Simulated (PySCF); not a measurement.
# CH₆B₂O₂: spin-spin couplings at several levels of theory, part 2 of 3

PySCF 2.14.0. Atoms count from 0.

### 6 J couplings: B97-2/pcJ-1

What the job is given:

```
{"job": {"kind": "j", "xc": "B97-2", "basis": "pcJ-1"}, "charge": 0, "multiplicity": 1}
B      1.758159    -0.581538     0.413118
O      0.627073    -0.055459    -0.056352
B     -0.438959     0.532695    -0.644572
O     -1.702454     0.235397    -0.283457
C     -2.041715    -0.691030     0.715918
H      2.300307    -0.056077     1.361654
H      2.203175    -1.581409    -0.108413
H     -0.270360     1.351617    -1.512738
H     -1.193269    -0.925066     1.377978
H     -2.859048    -0.273079     1.321801
H     -2.397138    -1.626688     0.255658
```

Method: B97-2/pcJ-1 indirect spin-spin coupling, non-relativistic, gas phase.

What it wrote:

```text
coarse grid: 9152 points
cycle   1  E = -241.7358693713  dE =  4.497e-01  |g| = 7.918e-01  |ddm| = 2.502e+00
cycle   2  E = -241.5580871514  dE =  1.778e-01  |g| = 1.267e+00  |ddm| = 1.289e+00
cycle   3  E = -241.8436385963  dE = -2.856e-01  |g| = 6.902e-02  |ddm| = 8.844e-01
cycle   4  E = -241.8443062458  dE = -6.676e-04  |g| = 4.279e-02  |ddm| = 6.234e-02
cycle   5  E = -241.8446010886  dE = -2.948e-04  |g| = 1.431e-02  |ddm| = 2.804e-02
cycle   6  E = -241.8446353639  dE = -3.428e-05  |g| = 2.395e-03  |ddm| = 8.583e-03
cycle   7  E = -241.8446366153  dE = -1.251e-06  |g| = 4.318e-04  |ddm| = 1.892e-03
final grid: 88272 points
cycle   8  E = -241.8910224894  dE = -1.521e-04  |g| = 8.537e-03  |ddm| = 1.829e-02
cycle   9  E = -241.8910094323  dE =  1.306e-05  |g| = 1.198e-02  |ddm| = 9.212e-03
cycle  10  E = -241.8910325960  dE = -2.316e-05  |g| = 9.072e-04  |ddm| = 6.598e-03
cycle  11  E = -241.8910327461  dE = -1.501e-07  |g| = 3.027e-04  |ddm| = 9.141e-04
cycle  12  E = -241.8910327628  dE = -1.666e-08  |g| = 1.288e-04  |ddm| = 2.490e-04
cycle  13  E = -241.8910327656  dE = -2.819e-09  |g| = 1.839e-05  |ddm| = 7.459e-05
cycle  14  E = -241.8910327656  dE = -5.747e-11  |g| = 6.546e-06  |ddm| = 1.384e-05
converged SCF energy = -241.8910327656

Indirect spin-spin couplings (Hz)
  i      j    bonds     total        FC       PSO       DSO        SD
  0 B    1 O    1    -27.441   -33.227     6.201    -0.095    -0.320
  0 B    2 B    2      5.704     5.738     0.214    -0.333     0.085
  0 B    3 O    3      0.058    -0.025    -0.010     0.073     0.020
  0 B    5 H    1    151.895   151.856    -1.106     0.640     0.505
  0 B    6 H    1    151.817   151.778    -1.107     0.641     0.506
  0 B    7 H    3      2.040     2.069     0.501    -0.555     0.026
  0 B    8 H    5      0.219     0.150    -0.132     0.142     0.059
  1 O    2 B    1    -30.780   -34.432     4.097    -0.161    -0.283
  1 O    4 C    3     -3.152    -3.315     0.168    -0.005         -
  1 O    5 H    2     -6.006    -6.902     0.768     0.127         -
  1 O    6 H    2     -5.535    -6.429     0.765     0.129         -
  1 O    7 H    2    -15.102   -15.543     0.339     0.102         -
  1 O    9 H    4      0.249     0.169    -0.086     0.166         -
  1 O   10 H    4      0.192     0.134    -0.020     0.079         -
  2 B    3 O    1     -7.038   -11.680     5.102    -0.146    -0.315
  2 B    4 C    2     -2.588    -2.434    -0.028    -0.120    -0.007
  2 B    5 H    3      1.576     1.574     0.470    -0.490     0.023
  2 B    6 H    3      1.381     1.381     0.450    -0.473     0.023
  2 B    7 H    1    184.025   183.539    -1.214     1.225     0.475
  2 B    8 H    3      4.095     4.369    -0.187    -0.054    -0.032
  2 B    9 H    3      5.227     5.239     0.694    -0.714     0.008
  2 B   10 H    3      1.923     2.018     0.427    -0.515    -0.006
  3 O    4 C    1     17.180    18.282    -0.999    -0.102         -
  3 O    7 H    2    -28.449   -28.894     0.358     0.087         -
  3 O    8 H    2     -0.462     0.232    -0.865     0.171         -
  3 O    9 H    2     -8.322    -7.738    -0.708     0.123         -
  3 O   10 H    2     -4.446    -3.797    -0.788     0.139         -
  4 C    7 H    3      5.759     5.817     0.474    -0.533         -
  4 C    8 H    1    130.512   129.545     0.190     0.777         -
  4 C    9 H    1    138.288   137.388     0.205     0.695         -
  4 C   10 H    1    135.585   134.647     0.228     0.710         -
  5 H    6 H    2     19.825    19.855     1.937    -1.967         -
  5 H    7 H    4     -1.212    -1.091     0.913    -1.034         -
  6 H    7 H    4     -1.233    -1.111     0.894    -1.016         -
  7 H    8 H    4     -0.689    -0.524     1.513    -1.678         -
  7 H    9 H    4     -0.911    -0.804     1.541    -1.647         -
  7 H   10 H    4     -1.184    -1.064     1.470    -1.591         -
  8 H    9 H    2    -10.358   -10.347     2.446    -2.457         -
  8 H   10 H    2    -10.411   -10.419     2.398    -2.390         -
  9 H   10 H    2    -11.577   -11.564     2.565    -2.578         -
```

Wall time 25 s (1 thread of Arm Neoverse V1, shared host); peak memory 0.83 GiB.

Key values: J(B2,H7) 184.0 Hz, J(B0,H5) 151.9 Hz, J(C4,H8) 134.8 Hz (means over like pairs).

### 7 Indirect couplings: CAM-B3LYP/pcJ-1

The job, as its differences from that of step 6:

```diff
@@ -1,2 +1,2 @@
-{"job": {"kind": "j", "xc": "B97-2", "basis": "pcJ-1"}, "charge": 0, "multiplicity": 1}
+{"job": {"kind": "j", "xc": "CAM-B3LYP", "basis": "pcJ-1"}, "charge": 0, "multiplicity": 1}
 B      1.758159    -0.581538     0.413118
```

Level: CAM-B3LYP/pcJ-1 indirect spin-spin coupling, non-relativistic, gas phase.

What it wrote:

```text
coarse grid: 9152 points
cycle   1  E = -241.7038340491  dE =  5.452e-01  |g| = 8.196e-01  |ddm| = 2.448e+00
cycle   2  E = -241.6353824245  dE =  6.845e-02  |g| = 1.073e+00  |ddm| = 9.994e-01
cycle   3  E = -241.8201672833  dE = -1.848e-01  |g| = 4.075e-02  |ddm| = 6.062e-01
cycle   4  E = -241.8204750929  dE = -3.078e-04  |g| = 2.499e-02  |ddm| = 4.093e-02
cycle   5  E = -241.8205633161  dE = -8.822e-05  |g| = 1.126e-02  |ddm| = 1.755e-02
cycle   6  E = -241.8205835890  dE = -2.027e-05  |g| = 1.356e-03  |ddm| = 6.049e-03
cycle   7  E = -241.8205840233  dE = -4.343e-07  |g| = 4.025e-04  |ddm| = 1.525e-03
final grid: 88272 points
cycle   8  E = -241.8765256355  dE = -1.280e-04  |g| = 3.226e-03  |ddm| = 1.031e-02
cycle   9  E = -241.8765260584  dE = -4.229e-07  |g| = 1.926e-03  |ddm| = 2.241e-03
cycle  10  E = -241.8765267322  dE = -6.738e-07  |g| = 6.132e-04  |ddm| = 1.243e-03
cycle  11  E = -241.8765267951  dE = -6.294e-08  |g| = 1.873e-04  |ddm| = 3.288e-04
cycle  12  E = -241.8765268010  dE = -5.857e-09  |g| = 1.891e-05  |ddm| = 1.049e-04
cycle  13  E = -241.8765268011  dE = -9.464e-11  |g| = 1.162e-05  |ddm| = 2.935e-05
converged SCF energy = -241.8765268011

Indirect spin-spin couplings (Hz)
  i      j    bonds     total        FC       PSO       DSO        SD
  0 B    1 O    1    -25.415   -31.772     6.702    -0.094    -0.252
  0 B    2 B    2      6.852     6.869     0.219    -0.333     0.097
  0 B    3 O    3      0.208     0.131    -0.017     0.073     0.021
  0 B    5 H    1    154.180   154.234    -1.122     0.630     0.438
  0 B    6 H    1    154.020   154.075    -1.123     0.631     0.438
  0 B    7 H    3      0.812     0.842     0.499    -0.555     0.026
  0 B    8 H    5      0.201     0.125    -0.128     0.142     0.062
  1 O    2 B    1    -29.715   -33.645     4.345    -0.160    -0.254
  1 O    4 C    3     -3.211    -3.382     0.176    -0.005         -
  1 O    5 H    2     -7.525    -8.430     0.777     0.128         -
  1 O    6 H    2     -7.008    -7.910     0.773     0.129         -
  1 O    7 H    2    -17.175   -17.608     0.330     0.102         -
  1 O    9 H    4      0.238     0.156    -0.083     0.166         -
  1 O   10 H    4      0.153     0.094    -0.020     0.079         -
  2 B    3 O    1     -6.648   -11.658     5.458    -0.145    -0.304
  2 B    4 C    2     -2.274    -2.106    -0.037    -0.120    -0.011
  2 B    5 H    3      0.768     0.765     0.471    -0.491     0.023
  2 B    6 H    3      0.540     0.539     0.452    -0.473     0.023
  2 B    7 H    1    189.165   188.774    -1.221     1.216     0.397
  2 B    8 H    3      4.386     4.668    -0.192    -0.055    -0.035
  2 B    9 H    3      4.976     4.992     0.691    -0.714     0.008
  2 B   10 H    3      1.116     1.213     0.425    -0.515    -0.006
  3 O    4 C    1     16.902    18.310    -1.306    -0.102         -
  3 O    7 H    2    -30.929   -31.367     0.350     0.087         -
  3 O    8 H    2     -0.986    -0.275    -0.882     0.171         -
  3 O    9 H    2     -9.326    -8.737    -0.712     0.123         -
  3 O   10 H    2     -5.330    -4.679    -0.790     0.139         -
  4 C    7 H    3      5.538     5.596     0.475    -0.533         -
  4 C    8 H    1    141.657   140.642     0.246     0.768         -
  4 C    9 H    1    149.887   148.944     0.257     0.687         -
  4 C   10 H    1    146.950   145.966     0.283     0.702         -
  5 H    6 H    2     23.613    23.645     1.942    -1.974         -
  5 H    7 H    4     -1.043    -0.921     0.912    -1.035         -
  6 H    7 H    4     -1.059    -0.937     0.894    -1.017         -
  7 H    8 H    4     -0.689    -0.524     1.513    -1.679         -
  7 H    9 H    4     -0.893    -0.785     1.539    -1.648         -
  7 H   10 H    4     -1.143    -1.021     1.468    -1.591         -
  8 H    9 H    2    -12.019   -12.001     2.441    -2.460         -
  8 H   10 H    2    -12.042   -12.043     2.393    -2.393         -
  9 H   10 H    2    -13.458   -13.436     2.560    -2.582         -
```

It took 35 s on 1 thread of Arm Neoverse V1, shared host; peak memory 0.9 GiB.

Key values: J(B2,H7) 189.2 Hz, J(B0,H5) 154.1 Hz, J(C4,H8) 146.2 Hz (means over like pairs).

### 8 Indirect couplings: BHandHLYP/pcJ-1

The job, as its differences from that of step 7:

```diff
@@ -1,2 +1,2 @@
-{"job": {"kind": "j", "xc": "CAM-B3LYP", "basis": "pcJ-1"}, "charge": 0, "multiplicity": 1}
+{"job": {"kind": "j", "xc": "BHandHLYP", "basis": "pcJ-1"}, "charge": 0, "multiplicity": 1}
 B      1.758159    -0.581538     0.413118
```

With the program's defaults for keys left out, this is: BHandHLYP/pcJ-1 indirect spin-spin coupling, non-relativistic, gas phase.

What it wrote:

```text
coarse grid: 9152 points
cycle   1  E = -241.7222643466  dE =  5.384e-01  |g| = 7.322e-01  |ddm| = 2.450e+00
cycle   2  E = -241.7010489280  dE =  2.122e-02  |g| = 8.427e-01  |ddm| = 8.463e-01
cycle   3  E = -241.8173388677  dE = -1.163e-01  |g| = 4.088e-02  |ddm| = 4.955e-01
cycle   4  E = -241.8176701679  dE = -3.313e-04  |g| = 1.825e-02  |ddm| = 3.915e-02
cycle   5  E = -241.8177195166  dE = -4.935e-05  |g| = 8.012e-03  |ddm| = 1.342e-02
cycle   6  E = -241.8177297243  dE = -1.021e-05  |g| = 1.013e-03  |ddm| = 4.228e-03
cycle   7  E = -241.8177299434  dE = -2.191e-07  |g| = 2.781e-04  |ddm| = 9.335e-04
final grid: 88272 points
cycle   8  E = -241.8539447167  dE = -5.810e-05  |g| = 1.944e-03  |ddm| = 8.264e-03
cycle   9  E = -241.8539450109  dE = -2.942e-07  |g| = 1.201e-03  |ddm| = 1.677e-03
cycle  10  E = -241.8539453156  dE = -3.048e-07  |g| = 2.415e-04  |ddm| = 7.824e-04
cycle  11  E = -241.8539453275  dE = -1.184e-08  |g| = 6.978e-05  |ddm| = 1.532e-04
cycle  12  E = -241.8539453283  dE = -8.218e-10  |g| = 1.773e-05  |ddm| = 4.426e-05
converged SCF energy = -241.8539453283

Indirect spin-spin couplings (Hz)
  i      j    bonds     total        FC       PSO       DSO        SD
  0 B    1 O    1    -30.211   -36.166     6.256    -0.094    -0.207
  0 B    2 B    2      6.952     6.942     0.239    -0.334     0.105
  0 B    3 O    3      0.236     0.164    -0.018     0.073     0.017
  0 B    5 H    1    164.124   164.190    -1.076     0.619     0.391
  0 B    6 H    1    163.920   163.984    -1.076     0.620     0.392
  0 B    7 H    3      1.028     1.055     0.503    -0.556     0.026
  0 B    8 H    5      0.186     0.117    -0.130     0.143     0.056
  1 O    2 B    1    -34.208   -38.000     4.170    -0.160    -0.218
  1 O    4 C    3     -3.080    -3.242     0.167    -0.005         -
  1 O    5 H    2     -7.904    -8.752     0.720     0.128         -
  1 O    6 H    2     -7.365    -8.209     0.715     0.129         -
  1 O    7 H    2    -17.335   -17.747     0.310     0.102         -
  1 O    8 H    4      0.168     0.241     0.139    -0.213         -
  1 O    9 H    4      0.211     0.132    -0.088     0.166         -
  2 B    3 O    1    -12.255   -17.162     5.303    -0.144    -0.252
  2 B    4 C    2     -3.218    -3.065    -0.022    -0.120    -0.012
  2 B    5 H    3      0.922     0.918     0.473    -0.492     0.022
  2 B    6 H    3      0.679     0.677     0.454    -0.474     0.022
  2 B    7 H    1    198.755   198.396    -1.207     1.202     0.364
  2 B    8 H    3      4.322     4.587    -0.178    -0.056    -0.032
  2 B    9 H    3      5.244     5.257     0.694    -0.715     0.008
  2 B   10 H    3      1.324     1.419     0.430    -0.517    -0.008
  3 O    4 C    1     12.424    13.630    -1.103    -0.103         -
  3 O    5 H    4     -0.251    -0.285    -0.102     0.137         -
  3 O    6 H    4     -0.236    -0.265    -0.104     0.133         -
  3 O    7 H    2    -30.449   -30.877     0.340     0.088         -
  3 O    8 H    2     -1.271    -0.574    -0.869     0.171         -
  3 O    9 H    2     -9.585    -9.007    -0.702     0.123         -
  3 O   10 H    2     -5.636    -5.003    -0.773     0.140         -
  4 C    7 H    3      6.017     6.073     0.477    -0.533         -
  4 C    8 H    1    155.743   154.749     0.235     0.759         -
  4 C    9 H    1    164.006   163.079     0.249     0.678         -
  4 C   10 H    1    160.971   160.005     0.273     0.693         -
  5 H    6 H    2     25.311    25.349     1.947    -1.985         -
  5 H    7 H    4     -1.007    -0.883     0.914    -1.037         -
  6 H    7 H    4     -1.024    -0.899     0.895    -1.020         -
  7 H    8 H    4     -0.770    -0.604     1.515    -1.681         -
  7 H    9 H    4     -0.934    -0.824     1.541    -1.651         -
  7 H   10 H    4     -1.179    -1.055     1.470    -1.594         -
  8 H    9 H    2    -14.647   -14.618     2.449    -2.478         -
  8 H   10 H    2    -14.549   -14.540     2.402    -2.411         -
  9 H   10 H    2    -15.996   -15.965     2.569    -2.600         -
```

Run time: 31 s. Hardware: 1 thread of Arm Neoverse V1, shared host; peak memory 0.83 GiB.

This run: J(B2,H7) 198.8 Hz, J(B0,H5) 164.0 Hz, J(C4,H8) 160.2 Hz (means over like pairs).

### 9 Spin-spin couplings: B3LYP/pcJ-0

The job, as its differences from that of step 8:

```diff
@@ -1,2 +1,2 @@
-{"job": {"kind": "j", "xc": "BHandHLYP", "basis": "pcJ-1"}, "charge": 0, "multiplicity": 1}
+{"job": {"kind": "j", "xc": "B3LYP", "basis": "pcJ-0"}, "charge": 0, "multiplicity": 1}
 B      1.758159    -0.581538     0.413118
```

Level: B3LYP/pcJ-0 indirect spin-spin coupling, non-relativistic, gas phase.

What it wrote:

```text
coarse grid: 9152 points
cycle   1  E = -241.4795747049  dE =  2.263e-01  |g| = 8.338e-01  |ddm| = 3.154e+00
cycle   2  E = -241.2575776573  dE =  2.220e-01  |g| = 1.364e+00  |ddm| = 1.676e+00
cycle   3  E = -241.6038949053  dE = -3.463e-01  |g| = 6.390e-02  |ddm| = 1.127e+00
cycle   4  E = -241.6043125989  dE = -4.177e-04  |g| = 5.508e-02  |ddm| = 9.092e-02
cycle   5  E = -241.6048725638  dE = -5.600e-04  |g| = 1.041e-02  |ddm| = 4.244e-02
cycle   6  E = -241.6048949843  dE = -2.242e-05  |g| = 2.181e-03  |ddm| = 1.065e-02
cycle   7  E = -241.6048961599  dE = -1.176e-06  |g| = 4.321e-04  |ddm| = 2.307e-03
final grid: 88272 points
cycle   8  E = -241.5647528274  dE = -7.917e-05  |g| = 4.681e-03  |ddm| = 1.007e-02
cycle   9  E = -241.5647518015  dE =  1.026e-06  |g| = 3.995e-03  |ddm| = 5.654e-03
cycle  10  E = -241.5647546065  dE = -2.805e-06  |g| = 1.499e-03  |ddm| = 4.007e-03
cycle  11  E = -241.5647549552  dE = -3.487e-07  |g| = 4.990e-04  |ddm| = 1.169e-03
cycle  12  E = -241.5647550086  dE = -5.338e-08  |g| = 5.928e-05  |ddm| = 4.199e-04
cycle  13  E = -241.5647550092  dE = -6.535e-10  |g| = 1.290e-05  |ddm| = 4.794e-05
converged SCF energy = -241.5647550092

Indirect spin-spin couplings (Hz)
  i      j    bonds     total        FC       PSO       DSO        SD
  0 B    1 O    1    -13.806   -20.289     6.908    -0.111    -0.314
  0 B    2 B    2      4.135     4.500    -0.072    -0.326     0.032
  0 B    3 O    3      0.292     0.144     0.053     0.070     0.025
  0 B    5 H    1    140.682   140.791    -1.068     0.719     0.241
  0 B    6 H    1    140.576   140.686    -1.072     0.720     0.242
  0 B    7 H    3      0.844     1.173     0.205    -0.542     0.007
  0 B    9 H    5     -0.210    -0.038     0.179    -0.357     0.007
  0 B   10 H    5     -0.206    -0.079     0.099    -0.237     0.010
  1 O    2 B    1    -16.961   -20.939     4.402    -0.174    -0.250
  1 O    4 C    3     -2.580    -2.751     0.176    -0.005         -
  1 O    5 H    2     -5.062    -6.084     0.911     0.111         -
  1 O    6 H    2     -4.653    -5.683     0.918     0.112         -
  1 O    7 H    2    -14.183   -14.689     0.418     0.088         -
  1 O    9 H    4      0.422     0.266    -0.005     0.162         -
  1 O   10 H    4      0.233     0.123     0.034     0.076         -
  2 B    3 O    1      6.908     1.662     5.777    -0.165    -0.366
  2 B    4 C    2     -2.127    -1.895    -0.117    -0.112    -0.004
  2 B    5 H    3      0.662     0.930     0.204    -0.478     0.006
  2 B    6 H    3      0.485     0.746     0.194    -0.461     0.006
  2 B    7 H    1    174.376   173.763    -0.881     1.290     0.204
  2 B    8 H    3      2.375     2.670    -0.231    -0.038    -0.026
  2 B    9 H    3      3.791     4.112     0.357    -0.691     0.013
  2 B   10 H    3      0.934     1.251     0.186    -0.494    -0.008
  3 O    4 C    1     22.960    24.100    -1.023    -0.117         -
  3 O    7 H    2    -27.370   -27.836     0.394     0.072         -
  3 O    8 H    2      0.262     0.729    -0.605     0.138         -
  3 O    9 H    2     -8.352    -7.737    -0.717     0.102         -
  3 O   10 H    2     -4.581    -3.942    -0.754     0.115         -
  4 C    7 H    3      4.889     5.147     0.260    -0.519         -
  4 C    8 H    1    122.669   121.548     0.249     0.871         -
  4 C    9 H    1    127.966   126.934     0.241     0.791         -
  4 C   10 H    1    126.003   124.914     0.282     0.806         -
  5 H    6 H    2     18.407    19.034     1.190    -1.816         -
  5 H    7 H    4     -1.851    -1.313     0.467    -1.005         -
  5 H    9 H    6     -0.263     0.063     0.327    -0.653         -
  6 H    7 H    4     -1.859    -1.328     0.456    -0.987         -
  6 H    9 H    6     -0.310     0.117     0.514    -0.940         -
  7 H    8 H    4     -1.269    -0.512     0.876    -1.633         -
  7 H    9 H    4     -1.602    -0.853     0.859    -1.608         -
  7 H   10 H    4     -1.834    -1.111     0.826    -1.549         -
  8 H    9 H    2    -11.009   -10.124     1.316    -2.201         -
  8 H   10 H    2    -11.040   -10.208     1.300    -2.131         -
  9 H   10 H    2    -12.809   -11.899     1.418    -2.328         -
```

Wall time 6.1 s (1 thread of Arm Neoverse V1, shared host); peak memory 0.48 GiB.

In short: J(B2,H7) 174.4 Hz, J(B0,H5) 140.6 Hz, J(C4,H8) 125.5 Hz (means over like pairs).

(Continued in part 3 of 3.)
